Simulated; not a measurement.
**YbRu: a trial structure relaxed**

The task: take a trial cell of YbRu to zero force and stress.

Program: an electronic-structure code. Level of theory: DFT PBE, scalar-relativistic, plane waves, PAW. These are calculated values, not measurements.

### 1 The system as given

Symmetry: Fm-3m, No. 225, cubic system. The conventional cell has a = 5.217 Å, b = 5.217 Å, c = 5.217 Å, α = 90.00°, β = 90.00°, γ = 90.00°. Yb (site symmetry m-3m) has 6 Ru at 2.61 Å as nearest neighbours. Ru (site symmetry m-3m) has 6 Yb at 2.61 Å as nearest neighbours.

Structure file:

```cif
data_structure
_symmetry_space_group_name_H-M 'Fm-3m'
_symmetry_Int_Tables_number 225
_cell_length_a 5.2172
_cell_length_b 5.2172
_cell_length_c 5.2172
_cell_angle_alpha 90.000
_cell_angle_beta 90.000
_cell_angle_gamma 90.000
_cell_volume 142.01
loop_
_atom_site_label
_atom_site_type_symbol
_atom_site_symmetry_multiplicity
_atom_site_Wyckoff_symbol
_atom_site_fract_x
_atom_site_fract_y
_atom_site_fract_z
_atom_site_occupancy
Yb1 Yb 4 b 0.50000 0.00000 0.00000 1
Ru1 Ru 4 a 0.00000 0.00000 0.00000 1
```

Recipe of the guess: species swapped into a database cell of YTe (Fm-3m, No. 225), with Yb on the Y sites and Ru on the Te sites. Its size is a rough estimate.

### 2 Probe: one point on a coarse mesh

The input, input.yaml:

```yaml
crystal:
  lattice:
    - [0.0, 2.60859184, 2.60859184]
    - [2.60859184, 0.0, 2.60859184]
    - [2.60859184, 2.60859184, 0.0]
  atoms:
    - { symbol: Yb, position: [0.5, 0.5, 0.5] }
    - { symbol: Ru, position: [0.0, 0.0, 0.0] }
basis:
  ecutwfc: 420
kpoints:
  mp_grid: { grid: [6, 6, 6] }
hamiltonian:
  xc: pbe
scf:
  occupations: { method: gaussian, width: 0.1 }
  lower_state_search: "off"
output:
  forces: true
  stress: true
  eigenvalues: true
```

Command:

```sh
$ dft run input.yaml --threads 1 --pin off --max-ram 2048MiB --backend cpu --events-out ev --progress --plain --runs-dir out
```

Output:

```text
[... 34 lines left out ...]
SCF 1 converged in 9 iterations: F = -19671.915339 eV  dr2 = 7.70e-10
SCF converged after 9 iterations
Free energy (F): -19671.915339 eV
Harris-Foulkes:  -19671.915339 eV  (|F-HF|=1.24e-8)
Internal energy: -19671.887610 eV  (E = F + TS)
E sigma→0 (E₀):  -19671.901474 eV
Entropy (-TS):   -0.027729 eV (-13.864 meV/atom)
Fermi energy:    19.391107 eV
--- Per-component energies (eV) ---
  E_band       = 112.205435
  E_kinetic    = 899.501269
  E_local      = -6596.108095  (includes V_loc(G=0)·N_el)
  E_nonlocal   = 869.065393
  E_hartree    = 2739.804466
  E_xc         = -363.348153
  E_vxc        = -455.133002  (∫ρ·V_xc dr)
  E_paw        = -10801.607164  (= ΣΔE_a)
  E_vpaw       = -84.730504  (= ΣTr[D̂ρ^β])
  E_aug_tail   = -0.000172  (compensation charges beyond the density's cutoff)
  E_ewald      = -6419.195154
  E_smearing   = -0.027729  (= −TS)
  E_closure    = 0.000000  (closes the sum)
  Σ components = -19671.915339   (vs F -19671.915339, Δ=0.00e0)
--- Forces (eV/Å), atoms counted from 1 ---
  atom   1  Yb     0.00000000    -0.00000000     0.00000000
  atom   2  Ru    -0.00000000     0.00000000     0.00000000
  max |Σ_I F_I| component: 8.07e-29 eV/Å
--- Stress (GPa, compression-positive) ---
       20.977312       0.000000       0.000000
       -0.000000      20.977312      -0.000000
        0.000000      -0.000000      20.977312
  P = ⅓ Tr σ = 20.9773 GPa (209.773 kbar)
--- Band table (eV; the first three rows and the last of 16) ---
  k-point 0: bands = ["-52.0318", "-31.6330", "-22.1592", "-22.1592", "-22.1592", "-3.7483", "-3.7483", "-3.7483", "13.7007", "16.6224", "16.6224", "16.7471", "16.7471", "16.7471", "18.6576", "18.6576", "18.6576", "18.6976", "18.8020", "18.8020", "18.8020", "26.5851", "26.5851", "26.5851"]
  k-point 1: bands = ["-52.0309", "-31.6332", "-22.1597", "-22.1597", "-22.1592", "-3.8629", "-3.7875", "-3.7875", "14.4306", "16.7214", "16.9846", "16.9846", "17.0404", "17.0404", "18.6592", "18.7079", "18.7079", "18.7683", "18.8035", "18.8569", "18.8569", "25.1341", "25.9374", "25.9374"]
  k-point 2: bands = ["-52.0293", "-31.6336", "-22.1609", "-22.1609", "-22.1595", "-4.0824", "-3.8649", "-3.8649", "16.2186", "16.8662", "17.5937", "17.5937", "17.8098", "17.8098", "18.6601", "18.8064", "18.8633", "19.0247", "19.0247", "19.1055", "19.1055", "23.0109", "23.7523", "23.7523"]
  k-point 15: bands = ["-52.0276", "-31.6189", "-22.2000", "-22.1861", "-22.1642", "-4.0014", "-3.9451", "-3.9102", "15.9723", "17.1450", "17.6913", "17.8413", "18.6771", "18.6949", "18.7199", "18.7538", "18.7582", "18.8279", "18.9329", "19.3191", "19.4041", "22.1298", "23.8668", "24.0579"]
```

It took 1.6 s on 1 thread of Arm Neoverse V1, shared host; peak memory 0.29 GiB.

The probe gives pressure 21.0 GPa, largest force 0.00 eV/Å, gap on this mesh none (metal). A cheap, loose relaxation comes first.

### 3 A loose first relaxation

Edit input.yaml of step 2 so:

```diff
@@ -21 +21,6 @@
   eigenvalues: true
+relax:
+  adjacent_minimum: "off"
+  f_tol: 0.04
+  max_steps: 70
+  cell: { stress_tol: 0.4 }
```

Command:

```sh
$ dft run input.yaml --threads 1 --pin off --max-ram 2048MiB --backend cpu --events-out ev --progress --plain --runs-dir out
```

Output:

```text
Warning: RAYON_NUM_THREADS=1 ignored (pool sized by the plan → 1); use --threads N
Engine: dft, aarch64-unknown-linux-gnu
Pseudopotentials: kind: paw
Pseudopotential: Yb, paw, valence charge 24, recommended cutoff 420 eV (normal), Yb.paw
Pseudopotential: Ru, paw, valence charge 16, recommended cutoff 420 eV (normal), Ru.paw
Functional definition: PBE
  parameter kappa = 0.804
  parameter beta = 0.06672455060314922
  exchange = pbe_x(kappa = kappa, mu = beta*pi^2/3)
  correlation = pbe_c(beta = beta)
Crystal: 2 atoms, lattice volume = 35.502 Å³
Basis set: ecut = 420 eV, 725 PW (Γ), exchange–correlation on 50×50×50 points (8 copies of the dense FFT grid, shifted against one another)
Bands: 24, of which v1, the nominal top of the filled ones, is band 20 counted from 1 (19 counted from 0)
Symmetry: 48 space group operations
Space group: Fm-3m (ITA 225), of the structure as read, at distance tolerance 3.3e-5 Å
k-points: 16 of 216
Non-local potential: Yb, projectors of the file, l = 0: 3, l = 1: 2, l = 2: 2, l = 3: 3
Non-local potential: Ru, projectors of the file, l = 0: 3, l = 1: 2, l = 2: 2, l = 3: 1
PAW form: soft (Blöchl's): semilocal exchange-correlation on the pseudo side does not see the compensation charge
PAW one-centre angular grid: Yb, 590 points (default); XC on 64 Gauss nodes
PAW one-centre angular grid: Ru, 590 points (default); XC on 64 Gauss nodes
Initial density: superposition of atomic densities (neutral atoms: chi_scale 0, normalization atom), corrected by the library's trained network
Initial wavefunctions: pseudopotential atomic-orbital guess
Functional: x = pbe(κ = 0.804, μ = 0.2195149727645171), c = pbe(β = 0.06672455060314922)
SCF iter   1: F=—  HF=-19671.928232 eV  |F-HF|=—  |Δ(HF+E_count)|=         —  Δρ=2.41e-2  dr2=1.95e-1  ethr=1.77e-3  ⟨swp⟩=5.6  Hψ=1928  notcnv=0
preconditioner: auto → Kerker (q_TF=auto, 2.783 Å⁻¹)  [metal: Δε(μ)=0.031 eV  Ē_g=8.776 eV  σ=0.100 eV  W_gap=0.17  n_scr=14 (ndim 8)  ℏωp=34.1 eV  f_vac=0.000  D(μ)=5.56/eV (n_scr^D=88)]
SCF iter   2: F=—  HF=-19671.918759 eV  |F-HF|=—  |Δ(HF+E_count)|=   9.47e-3  Δρ=9.29e-3  dr2=3.16e-2  ethr=4.87e-4  ⟨swp⟩=1.4  Hψ=542  notcnv=0
SCF iter   3: F=—  HF=-19671.916209 eV  |F-HF|=—  |Δ(HF+E_count)|=   2.55e-3  Δρ=5.10e-3  dr2=9.73e-3  ethr=7.89e-5  ⟨swp⟩=1.7  Hψ=495  notcnv=0
SCF iter   4: F=—  HF=-19671.915285 eV  |F-HF|=—  |Δ(HF+E_count)|=   9.24e-4  Δρ=6.95e-4  dr2=9.52e-5  ethr=2.43e-5  ⟨swp⟩=1.6  Hψ=461  notcnv=0
SCF iter   5: F=—  HF=-19671.915366 eV  |F-HF|=—  |Δ(HF+E_count)|=   8.10e-5  Δρ=4.52e-4  dr2=7.07e-5  ethr=2.38e-7  ⟨swp⟩=2.2  Hψ=718  notcnv=0
SCF iter   6: F=—  HF=-19671.915342 eV  |F-HF|=—  |Δ(HF+E_count)|=   2.45e-5  Δρ=7.99e-5  dr2=2.79e-6  ethr=1.77e-7  ⟨swp⟩=2.0  Hψ=503  notcnv=0
SCF iter   7: F=—  HF=-19671.915339 eV  |F-HF|=—  |Δ(HF+E_count)|=   2.91e-6  Δρ=2.92e-5  dr2=2.53e-7  ethr=6.99e-9  ⟨swp⟩=2.1  Hψ=703  notcnv=0
SCF iter   8: F=—  HF=-19671.915339 eV  |F-HF|=—  |Δ(HF+E_count)|=   1.41e-8  Δρ=4.57e-6  dr2=4.08e-9  ethr=2.50e-10  ⟨swp⟩=6.2  Hψ=1916  notcnv=0
SCF iter   9: F=-19671.915339 eV  HF=-19671.915339 eV  |F-HF|=1.24e-8  |Δ(HF+E_count)|=   1.60e-8  Δρ=1.87e-6  dr2=7.70e-10  ethr=1.02e-11  ⟨swp⟩=4.8  Hψ=1468  notcnv=0
SCF 1 converged in 9 iterations: F = -19671.915339 eV  dr2 = 7.70e-10
relax step   1: F+E_penalty+E_count = -19671.91533887 eV  Δ(F+E_penalty+E_count) = +0.000e0 eV  max|allowed force component| = 4.851e-29 eV/Å  Δτ_max = 0.0000 Å  P = +20.977 GPa  Ω = 35.502 Å³  (9 SCF iters, dr2 threshold 1.00e-7 eV, accepted)
Crystal: 2 atoms, lattice volume = 40.951 Å³
Basis set: ecut = 420 eV, 821 PW (Γ), exchange–correlation on 50×50×50 points (8 copies of the dense FFT grid, shifted against one another)
Initial density: handed on by an earlier stage of this run
Initial wavefunctions: those handed on with the density
SCF iter   1: F=—  HF=-19672.469483 eV  |F-HF|=—  |Δ(HF+E_count)|=         —  Δρ=7.07e-2  dr2=1.85e0  ethr=3.10e-3  ⟨swp⟩=6.8  Hψ=2313  notcnv=0
preconditioner: auto → Kerker (q_TF=auto, 2.718 Å⁻¹)  [metal: Δε(μ)=0.041 eV  Ē_g=8.485 eV  σ=0.100 eV  W_gap=0.23  n_scr=14 (ndim 8)  ℏωp=31.8 eV  f_vac=0.000  D(μ)=6.06/eV (n_scr^D=112)]
SCF iter   2: F=—  HF=-19672.306896 eV  |F-HF|=—  |Δ(HF+E_count)|=   1.63e-1  Δρ=5.17e-3  dr2=1.15e-2  ethr=3.10e-3  ⟨swp⟩=3.2  Hψ=790  notcnv=0
SCF iter   3: F=—  HF=-19672.296261 eV  |F-HF|=—  |Δ(HF+E_count)|=   1.06e-2  Δρ=5.08e-3  dr2=1.14e-2  ethr=2.88e-5  ⟨swp⟩=2.9  Hψ=795  notcnv=0
SCF iter   4: F=—  HF=-19672.294228 eV  |F-HF|=—  |Δ(HF+E_count)|=   2.03e-3  Δρ=1.54e-3  dr2=1.20e-3  ethr=2.85e-5  ⟨swp⟩=2.0  Hψ=644  notcnv=0
SCF iter   5: F=—  HF=-19672.294672 eV  |F-HF|=—  |Δ(HF+E_count)|=   4.44e-4  Δρ=5.23e-4  dr2=7.11e-5  ethr=3.01e-6  ⟨swp⟩=2.7  Hψ=791  notcnv=0
SCF iter   6: F=—  HF=-19672.294712 eV  |F-HF|=—  |Δ(HF+E_count)|=   3.92e-5  Δρ=1.96e-4  dr2=1.91e-5  ethr=1.78e-7  ⟨swp⟩=3.2  Hψ=873  notcnv=0
SCF iter   7: F=—  HF=-19672.294711 eV  |F-HF|=—  |Δ(HF+E_count)|=   3.60e-7  Δρ=1.21e-4  dr2=7.18e-6  ethr=4.77e-8  ⟨swp⟩=2.1  Hψ=583  notcnv=0
SCF iter   8: F=—  HF=-19672.294711 eV  |F-HF|=—  |Δ(HF+E_count)|=   3.47e-7  Δρ=3.34e-5  dr2=4.93e-7  ethr=1.80e-8  ⟨swp⟩=2.6  Hψ=673  notcnv=0
SCF iter   9: F=-19672.294711 eV  HF=-19672.294711 eV  |F-HF|=4.84e-8  |Δ(HF+E_count)|=   4.09e-8  Δρ=1.25e-5  dr2=6.81e-8  ethr=5.00e-10  ⟨swp⟩=7.2  Hψ=2054  notcnv=0
SCF 2 converged in 9 iterations: F = -19672.294711 eV  dr2 = 6.81e-8
relax step   2: F+E_penalty+E_count = -19672.29471076 eV  Δ(F+E_penalty+E_count) = -3.794e-1 eV  max|allowed force component| = 4.273e-29 eV/Å  Δτ_max = 0.0000 Å  P = +3.430 GPa  Ω = 40.951 Å³  energy of the carried Pulay correction = -1.329e-3 eV  (9 SCF iters, dr2 threshold 2.00e-7 eV, accepted)
Crystal: 2 atoms, lattice volume = 42.216 Å³
Basis set: ecut = 420 eV, 869 PW (Γ), exchange–correlation on 50×50×50 points (8 copies of the dense FFT grid, shifted against one another)
iter 1 solved again at ethr=3.50e-4 eV; its pass at ethr=3.10e-3 eV (dr2=1.40e-1 eV) is discarded
SCF iter   1: F=—  HF=-19672.318360 eV  |F-HF|=—  |Δ(HF+E_count)|=         —  Δρ=1.88e-2  dr2=1.37e-1  ethr=3.50e-4  ⟨swp⟩=2.0  Hψ=2524  notcnv=0
preconditioner: auto → Kerker (q_TF=auto, 2.704 Å⁻¹)  [metal: Δε(μ)=0.076 eV  Ē_g=8.120 eV  σ=0.100 eV  W_gap=0.37  n_scr=14 (ndim 8)  ℏωp=31.3 eV  f_vac=0.000  D(μ)=6.66/eV (n_scr^D=112)]
SCF iter   2: F=—  HF=-19672.311445 eV  |F-HF|=—  |Δ(HF+E_count)|=   6.91e-3  Δρ=7.96e-3  dr2=2.46e-2  ethr=3.42e-4  ⟨swp⟩=1.2  Hψ=387  notcnv=0
SCF iter   3: F=—  HF=-19672.310787 eV  |F-HF|=—  |Δ(HF+E_count)|=   6.58e-4  Δρ=6.22e-4  dr2=7.21e-5  ethr=6.15e-5  ⟨swp⟩=2.1  Hψ=557  notcnv=0
SCF iter   4: F=—  HF=-19672.310829 eV  |F-HF|=—  |Δ(HF+E_count)|=   4.25e-5  Δρ=4.11e-4  dr2=9.49e-5  ethr=1.80e-7  ⟨swp⟩=3.0  Hψ=944  notcnv=0
SCF iter   5: F=—  HF=-19672.310838 eV  |F-HF|=—  |Δ(HF+E_count)|=   9.15e-6  Δρ=2.26e-4  dr2=1.05e-5  ethr=1.80e-7  ⟨swp⟩=2.0  Hψ=541  notcnv=0
SCF iter   6: F=—  HF=-19672.310840 eV  |F-HF|=—  |Δ(HF+E_count)|=   1.98e-6  Δρ=1.74e-4  dr2=7.42e-6  ethr=2.62e-8  ⟨swp⟩=2.5  Hψ=698  notcnv=0
SCF iter   7: F=—  HF=-19672.310840 eV  |F-HF|=—  |Δ(HF+E_count)|=   1.28e-7  Δρ=2.70e-5  dr2=3.15e-7  ethr=1.85e-8  ⟨swp⟩=2.6  Hψ=713  notcnv=0
SCF iter   8: F=-19672.310840 eV  HF=-19672.310840 eV  |F-HF|=1.72e-7  |Δ(HF+E_count)|=   1.46e-8  Δρ=1.86e-5  dr2=1.34e-7  ethr=5.00e-10  ⟨swp⟩=7.1  Hψ=2042  notcnv=0
SCF 3 converged in 8 iterations: F = -19672.310840 eV  dr2 = 1.34e-7
relax step   3: F+E_penalty+E_count = -19672.31084016 eV  Δ(F+E_penalty+E_count) = -1.613e-2 eV  max|allowed force component| = 3.984e-29 eV/Å  Δτ_max = 0.0000 Å  P = +0.795 GPa  Ω = 42.216 Å³  energy of the carried Pulay correction = -1.611e-3 eV  (8 SCF iters, dr2 threshold 2.00e-7 eV, accepted)
Crystal: 2 atoms, lattice volume = 42.613 Å³
iter 1 solved again at ethr=3.65e-5 eV; its pass at ethr=3.10e-3 eV (dr2=1.46e-2 eV) is discarded
SCF iter   1: F=—  HF=-19672.312523 eV  |F-HF|=—  |Δ(HF+E_count)|=         —  Δρ=5.91e-3  dr2=1.38e-2  ethr=3.65e-5  ⟨swp⟩=2.0  Hψ=2104  notcnv=0
preconditioner: auto → Kerker (q_TF=auto, 2.700 Å⁻¹)  [metal: Δε(μ)=0.012 eV  Ē_g=8.061 eV  σ=0.100 eV  W_gap=0.07  n_scr=14 (ndim 8)  ℏωp=31.2 eV  f_vac=0.000  D(μ)=6.81/eV (n_scr^D=112)]
SCF iter   2: F=—  HF=-19672.311899 eV  |F-HF|=—  |Δ(HF+E_count)|=   6.24e-4  Δρ=2.73e-3  dr2=2.96e-3  ethr=3.44e-5  ⟨swp⟩=1.1  Hψ=387  notcnv=0
SCF iter   3: F=—  HF=-19672.311750 eV  |F-HF|=—  |Δ(HF+E_count)|=   1.48e-4  Δρ=2.39e-4  dr2=2.78e-5  ethr=7.39e-6  ⟨swp⟩=1.1  Hψ=401  notcnv=0
SCF iter   4: F=—  HF=-19672.311783 eV  |F-HF|=—  |Δ(HF+E_count)|=   3.22e-5  Δρ=2.69e-4  dr2=1.84e-5  ethr=6.95e-8  ⟨swp⟩=3.0  Hψ=988  notcnv=0
SCF iter   5: F=—  HF=-19672.311782 eV  |F-HF|=—  |Δ(HF+E_count)|=   8.16e-7  Δρ=9.34e-5  dr2=3.76e-6  ethr=4.60e-8  ⟨swp⟩=2.8  Hψ=719  notcnv=0
SCF iter   6: F=—  HF=-19672.311782 eV  |F-HF|=—  |Δ(HF+E_count)|=   4.82e-8  Δρ=3.17e-5  dr2=5.68e-7  ethr=9.39e-9  ⟨swp⟩=1.4  Hψ=448  notcnv=0
SCF iter   7: F=-19672.311782 eV  HF=-19672.311782 eV  |F-HF|=5.52e-8  |Δ(HF+E_count)|=   4.81e-8  Δρ=1.46e-5  dr2=7.95e-8  ethr=5.00e-10  ⟨swp⟩=6.9  Hψ=1994  notcnv=0
SCF 4 converged in 7 iterations: F = -19672.311782 eV  dr2 = 7.95e-8
relax step   4: F+E_penalty+E_count = -19672.31178177 eV  Δ(F+E_penalty+E_count) = -9.416e-4 eV  max|allowed force component| = 2.424e-28 eV/Å  Δτ_max = 0.0000 Å  P = +0.043 GPa  Ω = 42.613 Å³  energy of the carried Pulay correction = -1.698e-3 eV  (7 SCF iters, dr2 threshold 2.00e-7 eV, accepted)
Basis set: ecut = 420 eV, 869 PW (Γ), exchange–correlation on 54×54×54 points (8 copies of the dense FFT grid, shifted against one another)
Initial wavefunctions: pseudopotential atomic-orbital guess (no wavefunctions were taken with the density)
iter 1 solved again at ethr=2.11e-8 eV; its pass at ethr=3.10e-3 eV (dr2=8.43e-6 eV) is discarded
SCF iter   1: F=—  HF=-19672.313693 eV  |F-HF|=—  |Δ(HF+E_count)|=         —  Δρ=6.27e-4  dr2=8.54e-6  ethr=2.11e-8  ⟨swp⟩=4.6  Hψ=3297  notcnv=0
preconditioner: auto → Kerker (q_TF=auto, 2.700 Å⁻¹)  [metal: Δε(μ)=0.011 eV  Ē_g=8.091 eV  σ=0.100 eV  W_gap=0.06  n_scr=14 (ndim 8)  ℏωp=31.2 eV  f_vac=0.000  D(μ)=6.88/eV (n_scr^D=112)]
SCF iter   2: F=—  HF=-19672.314095 eV  |F-HF|=—  |Δ(HF+E_count)|=   4.03e-4  Δρ=3.20e-4  dr2=1.87e-6  ethr=2.11e-8  ⟨swp⟩=1.4  Hψ=495  notcnv=0
SCF iter   3: F=—  HF=-19672.314232 eV  |F-HF|=—  |Δ(HF+E_count)|=   1.37e-4  Δρ=3.42e-5  dr2=3.08e-7  ethr=4.68e-9  ⟨swp⟩=2.1  Hψ=654  notcnv=0
SCF iter   4: F=—  HF=-19672.314233 eV  |F-HF|=—  |Δ(HF+E_count)|=   8.15e-7  Δρ=5.51e-6  dr2=3.69e-9  ethr=7.71e-10  ⟨swp⟩=2.2  Hψ=618  notcnv=0
iter 5 did not close the SCF: its close was put off for the readings that it lacked (scf_convergence_deferred on its scf_iter line)
SCF iter   5: F=-19672.314233 eV  HF=-19672.314233 eV  |F-HF|=2.00e-10  |Δ(HF+E_count)|=   1.42e-8  Δρ=1.09e-6  dr2=1.41e-10  ethr=9.22e-12  ⟨swp⟩=2.1  Hψ=699  notcnv=0
SCF iter   6: F=-19672.314233 eV  HF=-19672.314233 eV  |F-HF|=6.55e-11  |Δ(HF+E_count)|=  8.77e-10  Δρ=3.45e-7  dr2=2.93e-11  ethr=1.00e-12  ⟨swp⟩=4.4  Hψ=1946  notcnv=0
SCF 5 converged in 6 iterations: F = -19672.314233 eV  dr2 = 2.93e-11
relax step   5: F+E_penalty+E_count = -19672.31423289 eV  Δ(F+E_penalty+E_count) = -2.451e-3 eV  max|allowed force component| = 1.835e-28 eV/Å  Δτ_max = 0.0000 Å  P = +0.172 GPa  Ω = 42.613 Å³  stress off target by 1.72e-1 GPa  SCF on the basis re-selected at this cell (its energy is not comparable with the rows above)  (6 SCF iters)
basis re-selected at this cell: Δ(F+E_penalty+E_count) = -2.451e-3 eV, ΔP = +0.130 GPa vs the last step (what re-selecting the basis moved, of the pressure what is left beyond the Pulay correction that the steps carried, after the strain that the cell walked since its last selection, with what the two solves' SCF thresholds leave and, on support functions, any second-order correction that the steps lacked; it is no measure of the basis error at this ecutwfc). The dense FFT grid was sized anew with the basis: this SCF ran on 27×27×27 points, the steps before it on 25×25×25, so part of this shift can come from that change (see relax.cell in the input reference). This SCF's stress stands 1.72e-1 GPa from its target on what of the cell is left free (relax.cell.stress_tol is 4.00e-1 GPa) and its largest allowed force component is 1.84e-28 eV/Å (relax.f_tol is 4.00e-2 eV/Å): within both
SCF converged after 6 iterations
Free energy (F): -19672.314233 eV
Harris-Foulkes:  -19672.314233 eV  (|F-HF|=6.55e-11)
Internal energy: -19672.279826 eV  (E = F + TS)
E sigma→0 (E₀):  -19672.297029 eV
Entropy (-TS):   -0.034407 eV (-17.204 meV/atom)
Fermi energy:    15.586065 eV
--- Per-component energies (eV) ---
  E_band       = -32.841351
  E_kinetic    = 886.720810
  E_local      = -7203.287638  (includes V_loc(G=0)·N_el)
  E_nonlocal   = 873.300871
  E_hartree    = 2972.967376
  E_xc         = -358.556625
  E_vxc        = -448.635605  (∫ρ·V_xc dr)
  E_paw        = -10803.243214  (= ΣΔE_a)
  E_vpaw       = -86.874701  (= ΣTr[D̂ρ^β])
  E_aug_tail   = -0.000176  (compensation charges beyond the density's cutoff)
  E_ewald      = -6040.181230
  E_smearing   = -0.034407  (= −TS)
  E_closure    = 0.000000  (closes the sum)
  Σ components = -19672.314233   (vs F -19672.314233, Δ=0.00e0)
--- Forces (eV/Å), atoms counted from 1 ---
  atom   1  Yb     0.00000000    -0.00000000    -0.00000000
  atom   2  Ru    -0.00000000     0.00000000    -0.00000000
  max |Σ_I F_I| component: 3.40e-28 eV/Å
--- Stress (GPa, compression-positive) ---
        0.172331      -0.000000      -0.000000
       -0.000000       0.172331      -0.000000
       -0.000000      -0.000000       0.172331
  P = ⅓ Tr σ = 0.1723 GPa (1.723 kbar)
--- Band table (eV; the first three rows and the last of 16) ---
  k-point 0: bands = ["-55.7220", "-35.4561", "-25.8051", "-25.8051", "-25.8051", "-7.5984", "-7.5984", "-7.5984", "10.3768", "13.5434", "13.5434", "13.6911", "13.6911", "13.6911", "14.9776", "14.9776", "14.9776", "15.0441", "15.0937", "15.0937", "15.0937", "21.9128", "21.9128", "21.9128"]
  k-point 1: bands = ["-55.7218", "-35.4555", "-25.8062", "-25.8054", "-25.8054", "-7.6571", "-7.6161", "-7.6161", "10.9729", "13.6527", "13.7891", "13.7891", "13.9094", "13.9094", "14.9810", "15.0213", "15.0213", "15.0883", "15.0946", "15.1400", "15.1400", "20.6912", "21.3927", "21.3927"]
  k-point 2: bands = ["-55.7213", "-35.4545", "-25.8086", "-25.8061", "-25.8061", "-7.7713", "-7.6512", "-7.6512", "12.5151", "13.7020", "14.2224", "14.2224", "14.4016", "14.4016", "14.9767", "15.0964", "15.1478", "15.2610", "15.2610", "15.3666", "15.3666", "18.6371", "19.5516", "19.5516"]
  k-point 15: bands = ["-55.7208", "-35.4491", "-25.8215", "-25.8160", "-25.8085", "-7.7415", "-7.6983", "-7.6905", "13.0543", "13.6614", "14.3232", "14.4089", "15.0089", "15.0187", "15.0234", "15.0548", "15.0591", "15.1262", "15.1844", "15.5004", "15.5812", "17.8323", "19.3033", "19.5241"]
--- Relaxed structure (4 steps of the walk, 4 accepted, 1 SCFs on fresh bases) ---
  F+E_penalty+E_count = -19672.31423289 eV   max|allowed force component| = 1.835e-28 eV/Å   (the final SCF, on the basis selected at the relaxed cell)
  cell:  # Å, volume = 42.6128 Å³
    - [-1.9585336251442423e-33, 2.772277761111773, 2.772277761111773]
    - [2.772277761111773, -1.2865814383061365e-33, 2.772277761111773]
    - [2.772277761111773, 2.772277761111773, -6.209984665091498e-34]
  atoms:
    - { symbol: Yb, position: [0.49999999999999994, 0.49999999999999994, 0.49999999999999994] }
    - { symbol: Ru, position: [-9.228781573049966e-36, 1.0766911835242389e-35, 3.2300735505874064e-35] }
```

Wall time 8.4 s (1 thread of Arm Neoverse V1, shared host); peak memory 0.32 GiB.

Step by step:

```
step  energy from step 1 (eV/cell)  largest force component (eV/Å)  pressure (GPa)  volume (Å³)
   1                        0.0000                          0.0000           20.98        35.50
   2                       -0.3794                          0.0000            3.43        40.95
   3                       -0.3955                          0.0000            0.79        42.22
   4                       -0.3964                          0.0000            0.04        42.61
   5                       -0.3989                          0.0000            0.17        42.61
```

Step 1 is the start. Step 5 repeats the geometry before it on a plane-wave basis chosen anew for that cell, so its energy need not be comparable with the rows above.

Lengths and angles in the start's conventional setting:

|  | before | after | change |
| --- | --- | --- | --- |
| a (Å) | 5.217 | 5.545 | +6.3 % |
| b (Å) | 5.217 | 5.545 | +6.3 % |
| c (Å) | 5.217 | 5.545 | +6.3 % |
| volume (Å³/atom) | 17.75 | 21.31 | +20.0 % |
| shortest distance (Å) | 2.609 | 2.772 | +6.3 % |
| space group (0.01 Å) | Fm-3m | Fm-3m | same |

Forces and stress were held to the start's 48 operations: a distortion of lower symmetry was not tested.

[end of part 1 of 2]
